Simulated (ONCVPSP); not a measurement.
**An ONCV potential for oxygen, from input to tests**

Task: generate the file, and judge it by its errors in other configurations, its logarithmic derivatives, its ghosts and its cutoff.

Method: ONCVPSP 4.0.1.1 (patched build), LDA (Perdew-Wang 92), scalar-relativistic.

## 1. The design

The settings as typed:

```
element                 : oxygen (O, Z = 8)
type                    : optimised norm-conserving Vanderbilt (ONCV)
frozen core             : [He]
valence charge          : 6
reference configuration : 2s2 2p4
partial waves           : 2s: rc 0.60 bohr, ncon 3, nbas 6, qcut 11.2 1/bohr, 1 projector; 2p: rc 2.10 bohr, ncon 4, nbas 8, qcut 8.2 1/bohr, 3 projectors, debl 2.8 Ha; d scattering state at 0.06 Ha: rc 1.70 bohr, ncon 3, nbas 6, qcut 6.6 1/bohr, 2 projectors, debl 1.2 Ha
local potential         : polynomial inside 0.55 bohr (lpopt 3, dvloc0 0 Ha)
core correction         : not asked for
```

The nodes and maxima of the atom's own shells, from an earlier all-electron run, set the scale for the radii.

All-electron outer shells of the reference configuration (LDA (PZ), scalar-relativistic, ld1.x):

```
shell  level (eV)  outermost node (bohr)  outermost maximum (bohr)
   1s     -510.89                      –                      0.13
   2s      -23.75                   0.28                      0.88
   2p       -9.20                      –                      0.82
```

## 2. Generation

O.dat

```
# ATOM AND REFERENCE CONFIGURATION
# atsym  z   nc   nv     iexc    psfile
  O 8.00    1    2  -001012      upf
#
#   n    l    f
    1    0    2.00
    2    0    2.00
    2    1    4.00
#
# PSEUDOPOTENTIAL AND OPTIMIZATION
# lmax
    2
#
#   l,   rc,      ep,       ncon, nbas, qcut
    0    0.60    0.00    3    6   11.20
    1    2.10    0.00    4    8    8.20
    2    1.70    0.06    3    6    6.60
#
# LOCAL POTENTIAL
# lloc, lpopt,  rc(5),   dvloc0
    4    3    0.55    0.00
#
# VANDERBILT-KLEINMAN-BYLANDER PROJECTORs
# l, nproj, debl
    0    1    3.20
    1    3    2.80
    2    2    1.20
#
# MODEL CORE CHARGE
# icmod, fcfact, rcfact
    0    0.00    0.00
#
# LOG DERIVATIVE ANALYSIS
# epsh1, epsh2, depsh
   -2.00    5.00    0.02
#
# OUTPUT GRID
# rlmax, drl
    6.00    0.01
#
# TEST CONFIGURATIONS
# ncnf
    4
# nvcnf
#   n    l    f
    2
    2    0    2.00
    2    1    3.00
#
    2
    2    0    2.00
    2    1    2.00
#
    2
    2    0    2.00
    2    1    1.00
#
    2
    2    0    2.00
    2    1    0.00
#
```

Run with:

```sh
$ oncvpsp.x < O.dat > O.out
```

Output in O.out (without the consistency checks and plot data):

```text
ONCVPSP  (Optimized Norm-Conservinng Vanderbilt PSeudopotential)
scalar-relativistic version 4.0.1.1, modified

#   n    l    f        energy (Ha)
    1    0    2.00    -1.8774045E+01
    2    0    2.00    -8.7292515E-01
    2    1    4.00    -3.3800406E-01

Reference configufation results
  iterations    24
  all-electron total energy (Ha)   -7.45263262D+01

Begin loop to  construct optimized pseudo wave functions
and semi-local pseudopoentials for all angular momenta

Calculating optimized projector #   1

 for l=   0

    Fraction of norm inside rc  0.112689
    Optimizing pswf for qcut=  11.18 a_B^-1,  ecut=  62.52 Ha
    Residual kinetic energy error=  6.52D-04 Ha

    Energy error per electron        Cutoff
         Ha          eV             Ha
         0.01000     0.27211       27.73
         0.00100     0.02721       42.37
         0.00010     0.00272      262.92

   Wellstate for l =  1  n =  5
     eigenvalue =   2.4620
     asymptotic potential =   2.9620
     half-point radius =  4.4163

   Wellstate for l =  1  n =  6
     eigenvalue =   5.2620
     asymptotic potential =   5.7620
     half-point radius =  3.7775

Calculating optimized projector #   1

 for l=   1

    Fraction of norm inside rc  0.879547
    Optimizing pswf for qcut=   8.20 a_B^-1,  ecut=  33.59 Ha
    Residual kinetic energy error=  3.80D-09 Ha

    Energy error per electron        Cutoff
         Ha          eV             Ha
         0.01000     0.27211       15.33
         0.00100     0.02721       19.57
         0.00010     0.00272       23.26
         0.00001     0.00027       26.28

Calculating optimized projector #   2

 for l=   1

    Fraction of norm inside rc  0.179322
    Optimizing pswf for qcut=   8.20 a_B^-1,  ecut=  33.59 Ha
    Residual kinetic energy error=  1.90D-07 Ha

    Energy error per electron        Cutoff
         Ha          eV             Ha
         0.01000     0.27211       17.37
         0.00100     0.02721       22.31
         0.00010     0.00272       26.21
         0.00001     0.00027       29.23

Calculating optimized projector #   3

 for l=   1

    Fraction of norm inside rc  0.139213
    Optimizing pswf for qcut=   8.20 a_B^-1,  ecut=  33.59 Ha
    Residual kinetic energy error=  1.11D-05 Ha

    Energy error per electron        Cutoff
         Ha          eV             Ha
         0.01000     0.27211       21.77
         0.00100     0.02721       26.44
         0.00010     0.00272       30.20
         0.00001     0.00027       35.05

   Wellstate for l =  2  n =  3
     eigenvalue =   0.0600
     asymptotic potential =   0.5600
     half-point radius = 32.9714

   Wellstate for l =  2  n =  4
     eigenvalue =   1.2600
     asymptotic potential =   1.7600
     half-point radius =  4.6160

Calculating optimized projector #   1

 for l=   2

    Fraction of norm inside rc  0.000068
    Optimizing pswf for qcut=   6.60 a_B^-1,  ecut=  21.77 Ha
    Residual kinetic energy error=  5.11D-10 Ha

    Energy error per electron        Cutoff
         Ha          eV             Ha
         0.01000     0.27211        0.02
         0.00100     0.02721        0.19
         0.00010     0.00272        0.63
         0.00001     0.00027        2.56

Calculating optimized projector #   2

 for l=   2

    Fraction of norm inside rc  0.140610
    Optimizing pswf for qcut=   6.60 a_B^-1,  ecut=  21.77 Ha
    Residual kinetic energy error=  7.85D-06 Ha

    Energy error per electron        Cutoff
         Ha          eV             Ha
         0.01000     0.27211        6.70
         0.00100     0.02721       12.52
         0.00010     0.00272       17.44
         0.00001     0.00027       21.41

Construct Vanderbilt / Kleinmman-Bylander projectors

B matrix Hermiticity error, ll=   1
   1   2    6.3035E-05
   1   3   -8.7804E-05
   2   3    8.9221E-05

  Orthonormal projector coefficients  1.5475E+01 -1.6946E+00 -9.7925E-01

B matrix Hermiticity error, ll=   2
   1   2    2.6751E-07

  Orthonormal projector coefficients -1.1497E+01 -1.0163E+00

Pseudoatom total energy  -15.361973

Diagnostic tests using Vanderbilt-Kleinman-Bylander pseudopotentials
  1 or more projectors used as specified by nproj input data

   l    rcore       rmatch      e in        delta e   norm test  slope test

   0   0.6031116   0.6214234  -0.8729252  -0.0001066   0.9999366   1.0001306

   1   2.1055991   2.1695296  -0.3380041  -0.0000004   1.0000239   1.0000273
   1   2.1055991   2.1695296   2.4619959   0.0000080   1.0000825   1.0000825
   1   2.1055991   2.1695296   5.2619959   0.0000937   1.0001348   1.0001348

   2   1.7078368   1.7596904   0.0600000  -0.0000158   1.0000276   1.0000276
   2   1.7078368   1.7596904   1.2600000   0.0000016   1.0000659   1.0000659

 Testing for bound ghosts
   n   l    E NL Schr. Eq   E Basis Diag.   E Cutoff

   1   0       -0.873032       -0.472984    204.36

   2   1       -0.338005       -0.337803     89.19

 Testing for highly-localized positive-energy ghosts
       l    <radius>/rc     E Basis Diag.   E Cutoff

       1        0.997365       47.296458     89.19  WARNING - GHOST(+)

       2        0.936557        3.677763     61.77  WARNING - GHOST(+)

Test configuration 0

   n   l     f        eae           eps        diff
   1   0  2.0000  -18.77404474
   2   0  2.0000   -0.87292515   -0.87303174   -1.07D-04
   2   1  4.0000   -0.33800406   -0.33800450   -4.42D-07

    Total energies and differences
      AE_ref= -7.45263262D+01  AE_tst= -7.45263262D+01  dif=  0.00D+00
      PS_ref= -1.53619731D+01  PS_tst= -1.53619731D+01  dif= -7.11D-15
      PSP excitation error=  7.11D-15

Test configuration 1

   n   l     f        eae           eps        diff
   1   0  2.0000  -19.46682094
   2   0  2.0000   -1.44792827   -1.44578830    2.14D-03
   2   1  3.0000   -0.90366975   -0.89400573    9.66D-03

    Total energies and differences
      AE_ref= -7.45263262D+01  AE_tst= -7.39168521D+01  dif=  6.09D-01
      PS_ref= -1.53619731D+01  PS_tst= -1.47560823D+01  dif=  6.06D-01
      PSP excitation error=  3.58D-03

Test configuration 2

   n   l     f        eae           eps        diff
   1   0  2.0000  -20.35414580
   2   0  2.0000   -2.13229951   -2.11748490    1.48D-02
   2   1  2.0000   -1.59331328   -1.55448734    3.88D-02

    Total energies and differences
      AE_ref= -7.45263262D+01  AE_tst= -7.26779270D+01  dif=  1.85D+00
      PS_ref= -1.53619731D+01  PS_tst= -1.35393398D+01  dif=  1.82D+00
      PSP excitation error=  2.58D-02

Test configuration 3

   n   l     f        eae           eps        diff
   1   0  2.0000  -21.42043782
   2   0  2.0000   -2.90719435   -2.86329662    4.39D-02
   2   1  1.0000   -2.39037665   -2.29400911    9.64D-02

    Total energies and differences
      AE_ref= -7.45263262D+01  AE_tst= -7.06945413D+01  dif=  3.83D+00
      PS_ref= -1.53619731D+01  PS_tst= -1.16207987D+01  dif=  3.74D+00
      PSP excitation error=  9.06D-02

Test configuration 4

   n   l     f        eae           eps        diff
   1   0  2.0000  -22.65473496
   2   0  2.0000   -3.75807258   -3.66295807    9.51D-02

    Total energies and differences
      AE_ref= -7.45263262D+01  AE_tst= -6.78661575D+01  dif=  6.66D+00
      PS_ref= -1.53619731D+01  PS_tst= -8.93209660D+00  dif=  6.43D+00
      PSP excitation error=  2.30D-01
```

Wall time 3.6 s (1 thread of Neoverse-N1, shared host).

All-electron and pseudo partial waves u(r) = r·R(r), from the program's wave files:

```csv
r (bohr),2p AE,2p PS,2s AE,2s PS
0.105,0.1124,0.0357,-0.4217,0.0880
0.210,0.3115,0.1361,-0.2186,0.1987
0.315,0.4993,0.2835,0.1257,0.3485
0.420,0.6460,0.4532,0.4417,0.5198
0.525,0.7475,0.6186,0.6797,0.6884
0.630,0.8092,0.7576,0.8361,0.8362
0.735,0.8386,0.8556,0.9228,0.9228
0.840,0.8437,0.9075,0.9560,0.9560
0.945,0.8313,0.9169,0.9506,0.9506
1.050,0.8068,0.8929,0.9191,0.9191
1.155,0.7745,0.8471,0.8710,0.8710
1.260,0.7373,0.7905,0.8132,0.8132
1.365,0.6975,0.7318,0.7507,0.7507
1.470,0.6566,0.6759,0.6870,0.6870
1.575,0.6157,0.6250,0.6244,0.6243
1.680,0.5756,0.5793,0.5643,0.5643
1.785,0.5368,0.5379,0.5077,0.5076
1.890,0.4995,0.4997,0.4550,0.4550
1.995,0.4641,0.4641,0.4066,0.4065
2.100,0.4305,0.4305,0.3623,0.3623
2.205,0.3989,0.3989,0.3221,0.3221
2.310,0.3691,0.3691,0.2858,0.2858
2.415,0.3413,0.3413,0.2531,0.2531
2.520,0.3153,0.3153,0.2239,0.2238
2.625,0.2911,0.2911,0.1977,0.1977
2.730,0.2686,0.2686,0.1744,0.1744
```

## 3. Transferability, from the output's test configurations

The tests as a table, with energies relative to 2s2 2p4.

```csv
valence configuration,charge,ΔE all-electron (eV),error AE − PS (meV)
2s2 2p3,+1,16.585,+97
2s2 2p2,+2,50.298,+702
2s2 2p1,+3,104.268,+2465
2s2 2p0,+4,181.224,+6259
```

## 4. Logarithmic derivatives

Taken from the files of the generation run. The phase is arctan(r·R′/R) of the radial function R, unwrapped, with energies in Ha. A pole is an energy at which the radial function vanishes at the test radius. The pseudo phase is shifted by a multiple of π to meet the all-electron one at the reference energy. Levels narrower than the energy grid can be missing from the poles. The last column is the largest difference on the grid between −0.5 and +0.5 Ha.

```tsv
channel	radius (bohr)	reference (Ha)	poles AE	poles PS	window around the reference with phases within 0.05 rad (Ha)	largest difference near zero (rad)
s	0.61	-0.87	none	none	below 3.6	0.006
p	2.13	-0.34	-0.13, 3.21	-0.13, 3.21	the whole range	0.000
d	1.73	0.06	3.62	3.38, 4.59	below 3.5	0.000
```

Phases (rad) along the scan:

```csv
E (Ha),s AE,s PS,d AE,d PS
-1.98,0.178,0.174,1.242,1.242
-1.62,0.105,0.103,1.211,1.211
-1.26,0.029,0.028,1.171,1.171
-0.90,-0.048,-0.048,1.119,1.119
-0.54,-0.126,-0.127,1.045,1.045
-0.18,-0.204,-0.206,0.935,0.935
0.18,-0.282,-0.286,0.757,0.757
0.54,-0.357,-0.364,0.449,0.448
0.90,-0.430,-0.441,-0.055,-0.055
1.26,-0.500,-0.516,-0.607,-0.607
1.62,-0.567,-0.587,-0.980,-0.980
1.98,-0.629,-0.655,-1.195,-1.196
2.34,-0.688,-0.720,-1.328,-1.331
2.70,-0.743,-0.780,-1.419,-1.424
3.06,-0.794,-0.837,-1.487,-1.500
3.42,-0.842,-0.890,-1.543,-1.583
3.78,-0.886,-0.939,-1.593,-1.879
4.14,-0.927,-0.986,-1.642,-4.583
4.50,-0.965,-1.029,-1.696,-4.697
4.86,-1.001,-1.069,-1.762,-4.750
```

## 5. Plane-wave cutoff and ghosts

Read off the output, the cutoffs (Ha) at which the residual kinetic energy of the hardest occupied pseudo-wave falls to 1 and 0.1 mHa per electron: 42 Ha and 263 Ha.

The program's own ghost test: no bound ghost flagged; GHOST(+) flagged for p at 1287.0 eV, d at 100.1 eV.

Cutoff (Ha) at which the first wave of each channel reaches a given error (Ha per electron):

```csv
error,s,p,d
1.0e-02,27.7,15.3,0.0
3.2e-03,34.4,17.5,0.1
1.0e-03,42.4,19.6,0.2
3.2e-04,205.0,21.5,0.4
1.0e-04,262.9,23.3,0.6
```

## 6. What came out

| quantity | value |
| --- | --- |
| cutoffs for 1 and 0.1 mHa per electron, occupied waves | 42 Ha and 263 Ha |
| bound ghosts | none found |
| GHOST(+) flags | p at 1287 eV, d at 100 eV |
| largest test error (AE − PS) | +6259 meV, for 2s2 2p0 |
| largest phase difference near zero energy, channels read | 0.006 rad |

By total energies transferability is poor: the largest error is 6259 meV on 181.2 eV, for 2s2 2p0. That test lies far up in energy; among those under 40 eV, nearer to bonding, the largest error is 97 meV. It counts as hard, with 42 Ha needed at the looser tolerance. The tighter tolerance needs 263 Ha, and converged work needs a cutoff nearer that. At the looser tolerance the 2s wave is the slowest; 2p needs 20 Ha. It is free of bound ghosts as far as tested. Near zero energy the phases of the channels with partial waves agree within 0.006 rad. The program also flags highly localised states, GHOST(+) (p, d). These are tests on the free atom; a crystal test is still owed.
